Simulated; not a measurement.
# Cs2Pt: properties of a relaxed candidate

This session takes a relaxed cell of Cs2Pt and sets out to measure the bulk modulus from energies at several volumes.

Computed with an electronic-structure code (DFT PBE, scalar-relativistic, plane waves, PAW, unless a step's input says otherwise).

### Step 1. The system as given

Symmetry: P-3m1, No. 164, trigonal system. Conventional cell: a = 5.267 Å, b = 5.267 Å, c = 6.875 Å, α = 90.00°, β = 90.00°, γ = 120.00°. Cs (site symmetry 3m) is surrounded by 3 Pt at 3.40 Å. Around Pt (site symmetry -3m) lie 6 Cs at 3.40 Å.

Structure file:

```xyz
3
Lattice="5.2672 0.0000 0.0000 -2.6336 4.5615 0.0000 0.0000 0.0000 6.8748" Properties=species:S:1:pos:R:3 pbc="T T T"
Cs    0.0000    3.0410    4.9571
Cs    2.6336    1.5205    1.9177
Pt    0.0000    0.0000    3.4374
```

The cell was relaxed beforehand at this level, from a generated guess; it needn't be the stable form of this composition. At a tolerance of 0.02 Å it has space group P-3m1 (No. 164); it has 55.06 Å³/atom, an uncorrected energy of +0.03 eV/atom over the elements and, on its mesh, gap 0.92 eV.

### Step 2. Volume × 0.97

Contents of input.yaml:

```yaml
crystal:
  lattice:
    - [5.2139465905, 0.0, 0.0]
    - [-2.6069732953, 4.5154102014, 0.0]
    - [0.0, 0.0, 6.805339761]
  atoms:
    - { symbol: Cs, position: [0.3333333333, 0.6666666667, 0.721048] }
    - { symbol: Cs, position: [0.6666666667, 0.3333333333, 0.278952] }
    - { symbol: Pt, position: [0.0, 0.0, 0.5] }
basis:
  ecutwfc: 420
kpoints:
  mp_grid: { grid: [6, 6, 4] }
hamiltonian:
  xc: pbe
scf:
  occupations: { method: gaussian, width: 0.02 }
output:
  forces: true
  stress: true
  eigenvalues: true
relax:
  adjacent_minimum: "off"
  f_tol: 0.01
  max_steps: 30
  cell: { stress_tol: 0.1, fix: [volume] }
```

Started as:

```sh
$ dft run input.yaml --threads 1 --pin off --max-ram 3072MiB --backend cpu --events-out ev --progress --plain --runs-dir out
```

Log, shortened:

```text
Warning: RAYON_NUM_THREADS=1 ignored (pool sized by the plan → 1); use --threads N
[...]
Pseudopotentials: kind: paw
Pseudopotential: Cs, paw, valence charge 9, recommended cutoff 420 eV (normal), Cs.paw
Pseudopotential: Pt, paw, valence charge 18, recommended cutoff 420 eV (normal), Pt.paw
Functional definition: PBE
[...]
Crystal: 3 atoms, lattice volume = 160.219 Å³
Basis set: ecut = 420 eV, 3137 PW (Γ), exchange–correlation on 72×72×96 points (8 copies of the dense FFT grid, shifted against one another)
Bands: 22, of which v1, the nominal top of the filled ones, is band 18 counted from 1 (17 counted from 0)
Symmetry: 12 space group operations
Space group: P-3m1 (ITA 164), of the structure as read, at distance tolerance 5.4e-5 Å
[...]
  P = ⅓ Tr σ = 0.0244 GPa (0.244 kbar)
--- Band table (eV; the first three rows and the last of 24) ---
[... band rows left out ...]
[...]
--- Relaxed structure (5 steps of the walk, 5 accepted, 1 SCFs on fresh bases) ---
  F+E_penalty+E_count = -23864.44222885 eV   max|allowed force component| = 8.610e-3 eV/Å   (the final SCF, on the basis selected at the relaxed cell)
  cell:  # Å, volume = 160.2188 Å³
    - [5.258539545048741, 2.911449383008831e-11, -1.417091155718146e-18]
    - [-2.6292697725495846, 4.554028832802718, 1.4170911557090792e-18]
    - [-1.8496136505343277e-18, 1.0678749390054815e-18, 6.6904091896405165]
  atoms:
    - { symbol: Cs, position: [0.3333333333333332, 0.6666666666666664, 0.7279254382244327] }
    - { symbol: Cs, position: [0.6666666666666665, 0.3333333333333332, 0.2720745617755671] }
    - { symbol: Pt, position: [-2.407412430484045e-35, -2.407412430484045e-35, 0.49999999999999994] }
```

It took 35 s on 1 thread of Intel Xeon Platinum 8259CL at 2.50GHz (Skylake/Cascade Lake), shared host; peak memory 0.5 GiB.

Relaxation path:

```csv
step,E - E(step 1) (eV/cell),largest force component (eV/Å),pressure (GPa),volume (Å³)
1,0.0000,0.0704,0.31,160.22
2,-0.0027,0.0251,0.18,160.22
3,-0.0035,0.0040,0.09,160.22
4,-0.0037,0.0090,0.06,160.22
5,-0.0041,0.0086,0.02,160.22
6,-0.0041,0.0086,0.02,160.22
```

Step 1 is the start. Step 6 repeats the geometry before it on a plane-wave basis chosen anew for that cell, so its energy need not be comparable with the rows above.

|  | before | after | change |
| --- | --- | --- | --- |
| a (Å) | 5.214 | 5.259 | +0.9 % |
| b (Å) | 5.214 | 5.259 | +0.9 % |
| c (Å) | 6.805 | 6.690 | -1.7 % |
| volume (Å³/atom) | 53.41 | 53.41 | 0.0 % |
| shortest distance (Å) | 3.365 | 3.397 | +1.0 % |
| space group (0.01 Å) | P-3m1 | P-3m1 | same |

Forces and stress were held to the start's 12 operations: a distortion of lower symmetry was not tested.

### Step 3. Changing settings: xc_grid 1, pseudopotentials.kind nc

Contents of input.yaml:

```yaml
crystal:
  lattice:
    - [5.258539545, 0.0, 0.0]
    - [-2.6292697725, 4.5540288328, 0.0]
    - [0.0, 0.0, 6.6904091896]
  atoms:
    - { symbol: Cs, position: [0.3333333333, 0.6666666667, 0.7279254382] }
    - { symbol: Cs, position: [0.6666666667, 0.3333333333, 0.2720745618] }
    - { symbol: Pt, position: [0.0, 0.0, 0.5] }
basis:
  ecutwfc: 420
  xc_grid: 1
kpoints:
  mp_grid: { grid: [6, 6, 4] }
hamiltonian:
  xc: pbe
  pseudopotentials: { kind: nc }
scf:
  occupations: { method: gaussian, width: 0.02 }
output:
  forces: true
  eigenvalues: true
  stress: true
```

Started as:

```sh
$ dft run input.yaml --threads 1 --pin off --max-ram 3072MiB --backend cpu --events-out ev --progress --plain --runs-dir out
```

Log, shortened:

```text
Warning: basis.ecutwfc = 420 eV is below the records' recommended 1142.878222 eV, and the density's cutoff is lower with it unless basis.ecutrho_ratio is high enough to keep the records' density cutoff: compare with a run at a higher cutoff
Warning: RAYON_NUM_THREADS=1 ignored (pool sized by the plan → 1); use --threads N
[...]
Pseudopotentials: kind: nc
Pseudopotential: Cs, nc, valence charge 9, recommended cutoff 680.284656 eV (normal), Cs.nc.paw
Pseudopotential: Pt, nc, valence charge 18, recommended cutoff 1142.878222 eV (normal), Pt.nc.paw
[... 1 set-up line as earlier in the session ...]
[...]
SCF converged after 11 iterations
Free energy (F): -4810.167871 eV
[...]
E sigma→0 (E₀):  -4810.167871 eV
Fermi energy:    5.199076 eV
[...]
--- Forces (eV/Å), atoms counted from 1 ---
  atom   1  Cs    -0.00000000     0.00000000     0.07894315
  atom   2  Cs     0.00000000    -0.00000000    -0.07894315
  atom   3  Pt     0.00000000    -0.00000000     0.00000000
[...]
--- Stress (GPa, compression-positive) ---
        0.531192       0.000000       0.000000
       -0.000000       0.531192      -0.000000
        0.000000      -0.000000       0.293377
  P = ⅓ Tr σ = 0.4519 GPa (4.519 kbar)
--- Band table (eV; the first three rows and the last of 24) ---
[... band rows left out ...]
[...]
```

It took 8 s on 1 thread of Intel Xeon Platinum 8259CL at 2.50GHz (Skylake/Cascade Lake), shared host; peak memory 0.35 GiB.

| run | ending | energy change | pressure (GPa) | gap (eV) | force (eV/Å) | cycles | time |
| --- | --- | --- | --- | --- | --- | --- | --- |
| step 2 | converged | - | 0.0 | 0.96 | 0.01 | - | 35 s |
| variant | converged | not comparable | 0.5 | 0.83 | 0.08 | 11 | 8 s |

Total energies don't compare across a change of potentials; the pressure goes from 0.0 to 0.5 GPa, the gap on the mesh goes from 0.96 to 0.83 eV and the largest force goes from 0.01 to 0.08 eV/Å. The numerical grids changed too. The cutoff is far under what these potentials recommend, so these values carry a basis error that can be large.

### Step 4. Volume × 1.03

Edit input.yaml of step 2 so:

```diff
@@ -2,5 +2,5 @@
   lattice:
-    - [5.2139465905, 0.0, 0.0]
-    - [-2.6069732953, 4.5154102014, 0.0]
-    - [0.0, 0.0, 6.805339761]
+    - [5.3193072315, 0.0, 0.0]
+    - [-2.6596536157, 4.606655193, 0.0]
+    - [0.0, 0.0, 6.9428584231]
   atoms:
```

Started as:

```sh
$ dft run input.yaml --threads 1 --pin off --max-ram 3072MiB --backend cpu --events-out ev --progress --plain --runs-dir out
```

Log, shortened:

```text
Warning: RAYON_NUM_THREADS=1 ignored (pool sized by the plan → 1); use --threads N
[...]
[... 4 set-up lines as earlier in the session ...]
[...]
Crystal: 3 atoms, lattice volume = 170.129 Å³
[...]
  cell:  # Å, volume = 170.1293 Å³
    - [5.270512358169776, -2.8602669935788438e-11, 2.733813992720138e-18]
    - [-2.635256179060117, 4.564397593149154, -2.7338139927201425e-18]
    - [3.568224710562767e-18, -2.0601154971983147e-18, 7.072008715463827]
  atoms:
    - { symbol: Cs, position: [0.33333333333333326, 0.6666666666666666, 0.714586775969672] }
    - { symbol: Cs, position: [0.6666666666666665, 0.33333333333333326, 0.2854132240303277] }
    - { symbol: Pt, position: [-4.81482486096809e-35, 9.62964972193618e-35, 0.4999999999999999] }
```

It took 41 s on 1 thread of Intel Xeon Platinum 8259CL at 2.50GHz (Skylake/Cascade Lake), shared host; peak memory 0.51 GiB.

Relaxation path:

| step | E - E(step 1) (eV/cell) | largest force component (eV/Å) | pressure (GPa) | volume (Å³) |
| --- | --- | --- | --- | --- |
| 1 | 0.0000 | 0.0633 | -0.28 | 170.13 |
| 2 | -0.0023 | 0.0273 | -0.18 | 170.13 |
| 3 | -0.0033 | 0.0060 | -0.07 | 170.13 |
| 4 | -0.0036 | 0.0090 | -0.05 | 170.13 |
| 5 | -0.0040 | 0.0042 | -0.02 | 170.13 |
| 6 | -0.0039 | 0.0042 | -0.02 | 170.13 |

Step 1 is the start. Step 6 repeats the geometry before it on a plane-wave basis chosen anew for that cell, so its energy need not be comparable with the rows above.

|  | before | after | change |
| --- | --- | --- | --- |
| a (Å) | 5.319 | 5.271 | -0.9 % |
| b (Å) | 5.319 | 5.271 | -0.9 % |
| c (Å) | 6.943 | 7.072 | +1.9 % |
| volume (Å³/atom) | 56.71 | 56.71 | 0.0 % |
| shortest distance (Å) | 3.433 | 3.400 | -1.0 % |
| space group (0.01 Å) | P-3m1 | P-3m1 | same |

Forces and stress were held to the start's 12 operations: a distortion of lower symmetry was not tested.

### Step 5. Variant: ecutrho_ratio 9, hubbard.sites [{species: Pt, l: d, u_eff: 6.0}], hubbard.double_counting fll

Contents of input.yaml:

```yaml
crystal:
  lattice:
    - [5.2705123582, 0.0, 0.0]
    - [-2.6352561791, 4.5643975931, 0.0]
    - [0.0, 0.0, 7.0720087155]
  atoms:
    - { symbol: Cs, position: [0.3333333333, 0.6666666667, 0.714586776] }
    - { symbol: Cs, position: [0.6666666667, 0.3333333333, 0.285413224] }
    - { symbol: Pt, position: [0.0, 0.0, 0.5] }
basis:
  ecutwfc: 420
  ecutrho_ratio: 9
kpoints:
  mp_grid: { grid: [6, 6, 4] }
hamiltonian:
  xc: pbe
  hubbard: { sites: [{ species: Pt, l: d, u_eff: 6.0 }], double_counting: fll }
scf:
  occupations: { method: gaussian, width: 0.02 }
output:
  forces: true
  eigenvalues: true
  stress: true
```

Started as:

```sh
$ dft run input.yaml --threads 1 --pin off --max-ram 3072MiB --backend cpu --events-out ev --progress --plain --runs-dir out
```

Log, shortened:

```text
Warning: RAYON_NUM_THREADS=1 ignored (pool sized by the plan → 1); use --threads N
Cs: projections on atomic orbitals take those of the free atom [Kr 4d10] 5s2 5p6 6s1, of charge +0.00 (hamiltonian.pseudopotentials.projection_atoms); the dataset's partial waves leave at most 8.5e-6 of an orbital's norm unspanned inside its sphere
[...]
--- Forces (eV/Å), atoms counted from 1 ---
  atom   1  Cs     0.00000000    -0.00000000     0.04045887
  atom   2  Cs     0.00000000     0.00000000    -0.04045887
  atom   3  Pt     0.00000000    -0.00000000     0.00000000
[...]
--- Stress (GPa, compression-positive) ---
        0.226778      -0.000000       0.000000
       -0.000000       0.226778       0.000000
        0.000000       0.000000       0.154210
  P = ⅓ Tr σ = 0.2026 GPa (2.026 kbar)
--- Band table (eV; the first three rows and the last of 24) ---
[... band rows left out ...]
[...]
Occupation matrices written to <dir>
```

Run time: 11 s. Hardware: 1 thread of Intel Xeon Platinum 8259CL at 2.50GHz (Skylake/Cascade Lake), shared host; peak memory 0.68 GiB.

| run | ending | energy change | pressure (GPa) | gap (eV) | force (eV/Å) | cycles | time |
| --- | --- | --- | --- | --- | --- | --- | --- |
| step 4 | converged | 0 | 0.0 | 0.89 | 0.00 | - | 41 s |
| variant | converged | +250.9 meV/atom (U changed: no physical gain or loss) | 0.2 | 0.90 | 0.04 | 10 | 11 s |

Changing the numerical grids and Hubbard U moves the energy by +250.9 meV/atom, and the largest force goes from 0.00 to 0.04 eV/Å. The U term adds an energy of its own, so the shift says nothing about which run is better.

### Step 6. The cell scaled to 0.94 of its volume

Contents of input.yaml:

```yaml
crystal:
  lattice:
    - [5.2037591078, 0.0, 0.0]
    - [-2.6018795539, 4.5065875825, 0.0]
    - [0.0, 0.0, 6.6207123588]
  atoms:
    - { symbol: Cs, position: [0.3333333333, 0.6666666667, 0.7279254382] }
    - { symbol: Cs, position: [0.6666666667, 0.3333333333, 0.2720745618] }
    - { symbol: Pt, position: [0.0, 0.0, 0.5] }
basis:
  ecutwfc: 420
kpoints:
  mp_grid: { grid: [6, 6, 4] }
hamiltonian:
  xc: pbe
scf:
  occupations: { method: gaussian, width: 0.02 }
output:
  forces: true
  stress: true
  eigenvalues: true
relax:
  adjacent_minimum: "off"
  f_tol: 0.01
  max_steps: 30
  cell: { stress_tol: 0.1, fix: [volume] }
```

Started as:

```sh
$ dft run input.yaml --threads 1 --pin off --max-ram 3072MiB --backend cpu --events-out ev --progress --plain --runs-dir out
```

Log, shortened:

```text
Warning: RAYON_NUM_THREADS=1 ignored (pool sized by the plan → 1); use --threads N
[...]
[... 4 set-up lines as earlier in the session ...]
[...]
Crystal: 3 atoms, lattice volume = 155.264 Å³
[...]
  cell:  # Å, volume = 155.2636 Å³
    - [5.2523980078190915, 4.94136540443232e-33, -6.177822541399037e-18]
    - [-2.6261990039095457, 4.54871010555811, 3.0889112706995203e-18]
    - [-7.860007583583067e-18, 2.55033421099604e-33, 6.498660243832863]
  atoms:
    - { symbol: Cs, position: [0.33333333333333337, 0.6666666666666667, 0.7333498064015702] }
    - { symbol: Cs, position: [0.6666666666666667, 0.33333333333333337, 0.2666501935984302] }
    - { symbol: Pt, position: [0.0, 2.581959527977634e-35, 0.5000000000000001] }
```

Run time: 35 s. Hardware: 1 thread of Intel Xeon Platinum 8259CL at 2.50GHz (Skylake/Cascade Lake), shared host; peak memory 0.49 GiB.

The steps of the relaxation:

```
step  energy from step 1 (eV/cell)  largest force component (eV/Å)  pressure (GPa)  volume (Å³)
   1                        0.0000                          0.0637            0.37       155.26
   2                       -0.0023                          0.0212            0.25       155.26
   3                       -0.0031                          0.0059            0.16       155.26
   4                       -0.0035                          0.0119            0.12       155.26
   5                       -0.0039                          0.0021            0.12       155.26
   6                       -0.0039                          0.0021            0.12       155.26
```

Step 1 is the start. Step 6 repeats the geometry before it on a plane-wave basis chosen anew for that cell, so its energy need not be comparable with the rows above.

|  | before | after | change |
| --- | --- | --- | --- |
| a (Å) | 5.204 | 5.252 | +0.9 % |
| b (Å) | 5.204 | 5.252 | +0.9 % |
| c (Å) | 6.621 | 6.499 | -1.8 % |
| volume (Å³/atom) | 51.75 | 51.75 | 0.0 % |
| shortest distance (Å) | 3.362 | 3.391 | +0.8 % |
| space group (0.01 Å) | P-3m1 | P-3m1 | same |

Forces and stress were held to the start's 12 operations: a distortion of lower symmetry was not tested.

### Step 7. Volume × 1.06

Contents of input.yaml:

```yaml
crystal:
  lattice:
    - [5.3211934707, 0.0, 0.0]
    - [-2.6605967353, 4.6082887241, 0.0]
    - [0.0, 0.0, 7.140012971]
  atoms:
    - { symbol: Cs, position: [0.3333333333, 0.6666666667, 0.714586776] }
    - { symbol: Cs, position: [0.6666666667, 0.3333333333, 0.285413224] }
    - { symbol: Pt, position: [0.0, 0.0, 0.5] }
basis:
  ecutwfc: 420
kpoints:
  mp_grid: { grid: [6, 6, 4] }
hamiltonian:
  xc: pbe
scf:
  occupations: { method: gaussian, width: 0.02 }
output:
  forces: true
  stress: true
  eigenvalues: true
relax:
  adjacent_minimum: "off"
  f_tol: 0.01
  max_steps: 30
  cell: { stress_tol: 0.1, fix: [volume] }
```

Started as:

```sh
$ dft run input.yaml --threads 1 --pin off --max-ram 3072MiB --backend cpu --events-out ev --progress --plain --runs-dir out
```

Log, shortened:

```text
[...]
relax step   6: F+E_penalty+E_count = -23864.44102557 eV  Δ(F+E_penalty+E_count) = +1.756e-5 eV  max|allowed force component| = 4.001e-3 eV/Å  Δτ_max = 0.0000 Å  P = -0.037 GPa  Ω = 175.085 Å³  fix = [volume]  reactions: volume -0.037 GPa  stress off target by 3.27e-3 GPa on what of the [...]
SCF converged after 5 iterations
Free energy (F): -23864.441026 eV
[...]
E sigma→0 (E₀):  -23864.441026 eV
[...]
  cell:  # Å, volume = 175.0845 Å³
    - [5.272178659430135, -2.860155068656676e-11, 9.154141933527247e-19]
    - [-2.636089329690298, 4.565840652370984, 9.154141933355366e-19]
    - [1.2283088841650433e-18, 2.1274933947088046e-18, 7.273389781143802]
  atoms:
    - { symbol: Cs, position: [0.33333333333333337, 0.6666666666666667, 0.7087189195484696] }
    - { symbol: Cs, position: [0.6666666666666669, 0.3333333333333333, 0.29128108045153045] }
    - { symbol: Pt, position: [3.851859888774472e-34, 0.0, 0.5] }
```

Run time: 43 s. Hardware: 1 thread of Intel Xeon Platinum 8259CL at 2.50GHz (Skylake/Cascade Lake), shared host; peak memory 0.5 GiB.

### Step 8. A run with other settings

Contents of input.yaml:

```yaml
crystal:
  lattice:
    - [5.2721786594, 0.0, 0.0]
    - [-2.6360893297, 4.5658406524, 0.0]
    - [0.0, 0.0, 7.2733897811]
  atoms:
    - { symbol: Cs, position: [0.3333333333, 0.6666666667, 0.7087189195] }
    - { symbol: Cs, position: [0.6666666667, 0.3333333333, 0.2912810805] }
    - { symbol: Pt, position: [0.0, 0.0, 0.5] }
basis:
  ecutwfc: 420
kpoints:
  mp_grid: { grid: [6, 6, 4] }
hamiltonian:
  xc: pbe
scf:
  occupations: { method: gaussian, width: 0.02 }
  max_iter: 2
output:
  forces: true
  eigenvalues: true
  stress: true
```

Started as:

```sh
$ dft run input.yaml --threads 1 --pin off --max-ram 3072MiB --backend cpu --events-out ev --progress --plain --runs-dir out
```

Log:

```text
Warning: RAYON_NUM_THREADS=1 ignored (pool sized by the plan → 1); use --threads N
Engine: dft, x86_64-unknown-linux-gnu
[... 4 set-up lines as earlier in the session ...]
  parameter kappa = 0.804
  parameter beta = 0.06672455060314922
  exchange = pbe_x(kappa = kappa, mu = beta*pi^2/3)
  correlation = pbe_c(beta = beta)
Crystal: 3 atoms, lattice volume = 175.085 Å³
Basis set: ecut = 420 eV, 3379 PW (Γ), exchange–correlation on 72×72×100 points (8 copies of the dense FFT grid, shifted against one another)
Bands: 22, of which v1, the nominal top of the filled ones, is band 18 counted from 1 (17 counted from 0)
[... 1 set-up line as earlier in the session ...]
Space group: P-3m1 (ITA 164), of the structure as read, at distance tolerance 5.6e-5 Å
k-points: 24 of 144
Non-local potential: Cs, projectors of the file, l = 0: 3, l = 1: 2, l = 2: 2, l = 3: 2
Non-local potential: Pt, projectors of the file, l = 0: 3, l = 1: 2, l = 2: 2, l = 3: 1
PAW form: soft (Blöchl's): semilocal exchange-correlation on the pseudo side does not see the compensation charge
PAW one-centre angular grid: Cs, 194 points (default); XC on 64 Gauss nodes
PAW one-centre angular grid: Pt, 590 points (default); XC on 64 Gauss nodes
Initial density: superposition of atomic densities (neutral atoms: chi_scale 0, normalization atom), corrected by the library's trained network
Initial wavefunctions: pseudopotential atomic-orbital guess
Functional: x = pbe(κ = 0.804, μ = 0.2195149727645171), c = pbe(β = 0.06672455060314922)
SCF iter   1: F=—  HF=-23864.467470 eV  |F-HF|=—  |Δ(HF+E_count)|=         —  Δρ=4.27e-3  dr2=1.64e-1  ethr=1.77e-3  ⟨swp⟩=4.7  Hψ=5855  notcnv=0
preconditioner: auto → Resta (q_TF=auto, 2.096 Å⁻¹)  ε∞=4.5  [insulator: Δε(μ)=1.122 eV  Ē_g=7.355 eV  σ=0.020 eV  W_gap=1.00  n_scr=22 (ndim 8)  ℏωp=13.7 eV  f_vac=0.258  D(μ)=0.00/eV (n_scr^D=0)  ε∞_Penn≈4.5]
SCF iter   2: F=—  HF=-23864.443792 eV  |F-HF|=—  |Δ(HF+E_count)|=   2.37e-2  Δρ=3.18e-3  dr2=3.91e-2  ethr=4.54e-4  ⟨swp⟩=4.2  Hψ=3293  notcnv=0
Error: did not converge after 2 iterations: dr2 = 3.91e-2 (threshold 1.00e-7), under the density mixer `msr1`, which `scf.mixing.algorithm: auto` chose by the deck's other keys (type `scf.mixing.algorithm: msr1` to keep it); raise `scf.max_iter`, which need not help a stalled SCF, or adjust the mixing (`scf.mixing`) or, under a smearing, its width (`scf.occupations.width`, in either direction: another width is another result); this SCF holds its density and magnetisation to the symmetry operations that it keeps, and cannot end on a state that breaks one of them: if the state sought breaks one, re-run with `crystal.symmetry.detect: false`, without `crystal.symmetry.time_reversal: true`, on a non-collinear deck whose state breaks time reversal, with `crystal.symmetry.time_reversal: false` beside it (there exact exchange or a DFT+U term alone can polarise the run; a magnetic state wants starting moments), where the deck allows it (that run may end on another state, and need not converge either); this run sums exchange and correlation on more points than the dense box has (`basis.xc_grid`), where a deck that converges on the dense box may not converge: try another level (where the key is left out runs that use forces, runs that use the stress, dielectric runs by a finite field, finite-displacement phonons, runs of phonons.displacement_patterns under a GGA or a meta-GGA, phonons by method: dfpt, dielectric runs by the response, runs on support functions, runs on PAW files under a meta-GGA or a hybrid on one, runs at kind: all_electron or under a hybrid on a GGA, runs under a text's formulas of a gradient, and runs on PAW files that evaluate rPW86 or Becke's exchange or LYP's correlation can take a finer level, which can go by the root key accuracy; a number is taken as typed), or, where it is served, `1`, the dense box, on which forces and the stress change with where the atoms sit on the grid; a lower level also moves a field's Born charges, by the response (dielectric, § Limitations, in the input reference) or by a finite field; under a meta-GGA, try another mixer (`scf.mixing.algorithm: anderson` or `broyden`); mind that the stability of the state on which such a run converges can go unchecked at the default of `scf.lower_state_search`; see `basis.xc_grid`, Limitations — the other mixer that `auto` picks from is left to try (`scf.mixing.algorithm: broyden`); it can need more iterations, either can converge an SCF that the other leaves open, and the two can end on different states; the input reference at `scf.mixing.algorithm` says more, and from which start to try it
```

Run time: 4.6 s. Hardware: 1 thread of Intel Xeon Platinum 8259CL at 2.50GHz (Skylake/Cascade Lake), shared host; peak memory 0.44 GiB.

Residual by cycle in both runs. The quantity is the density residual dr2, in eV.

| cycle | this run | step 7 |
| --- | --- | --- |
| 1 | 0.164 | 0.173 |
| 2 | 0.0391 | 0.0417 |
| 3 | - | 0.0193 |
| 4 | - | 0.00404 |
| 5 | - | 2.0e-4 |
| 6 | - | 7.9e-6 |
| 7 | - | 4.2e-7 |
| 8 | - | 4.0e-8 |

(Continued in part 2 of 2.)
